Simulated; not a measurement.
# TlS: the cost of one run

Program: an electronic-structure code. Level of theory: DFT PBE, scalar-relativistic, plane waves, PAW. These are calculated values, not measurements.

### Step 1. The system as given

The structure is tetragonal, space group I4/mcm (No. 140). The conventional cell has a = 7.786 Å, b = 7.786 Å, c = 6.800 Å, α = 90.00°, β = 90.00°, γ = 90.00°. Around Tl (site symmetry -42m) lie 4 S at 2.60 Å. Tl (site symmetry 422) is surrounded by 8 S at 3.33 Å and 2 Tl at 3.40 Å. S (site symmetry m2m) has 6 Tl at 2.60 to 3.33 Å as nearest neighbours.

Coordinates:

```
Tl S
1.0
    -3.89300    3.89300    3.40000
     3.89300   -3.89300    3.40000
     3.89300    3.89300   -3.40000
Tl S
4 4
Direct
  0.75000 0.25000 0.50000
  0.25000 0.75000 0.50000
  0.25000 0.25000 0.00000
  0.75000 0.75000 0.00000
  0.67900 0.17900 0.85800
  0.17900 0.32100 0.50000
  0.32100 0.82100 0.14200
  0.82100 0.67900 0.50000
```

The structure comes from the Crystallography Open Database.

(A quick probe on a coarse mesh, which set the mesh and smearing, is not shown.)

### Step 3. Full relaxation

Contents of input.yaml:

```yaml
crystal:
  lattice:
    - [-3.893, 3.893, 3.4]
    - [3.893, -3.893, 3.4]
    - [3.893, 3.893, -3.4]
  atoms:
    - { symbol: Tl, position: [0.75, 0.25, 0.5] }
    - { symbol: Tl, position: [0.25, 0.75, 0.5] }
    - { symbol: Tl, position: [0.25, 0.25, 0.0] }
    - { symbol: Tl, position: [0.75, 0.75, 0.0] }
    - { symbol: S, position: [0.679, 0.179, 0.858] }
    - { symbol: S, position: [0.179, 0.321, 0.5] }
    - { symbol: S, position: [0.321, 0.821, 0.142] }
    - { symbol: S, position: [0.821, 0.679, 0.5] }
basis:
  ecutwfc: 420
kpoints:
  mp_grid: { grid: [8, 8, 8] }
hamiltonian:
  xc: pbe
scf:
  occupations: { method: gaussian, width: 0.02 }
output:
  forces: true
  stress: true
  eigenvalues: true
relax:
  adjacent_minimum: "off"
  f_tol: 0.005
  max_steps: 80
  cell: { stress_tol: 0.05 }
```

Command:

```bash
dft run input.yaml --threads 4 --pin off --max-ram 9216MiB --backend cpu --events-out ev --progress --plain --runs-dir out
```

Q: Estimate wall time and peak memory on 4 threads of Arm Neoverse V2, shared host.

About 31 s, with a peak of 0.88 GiB.
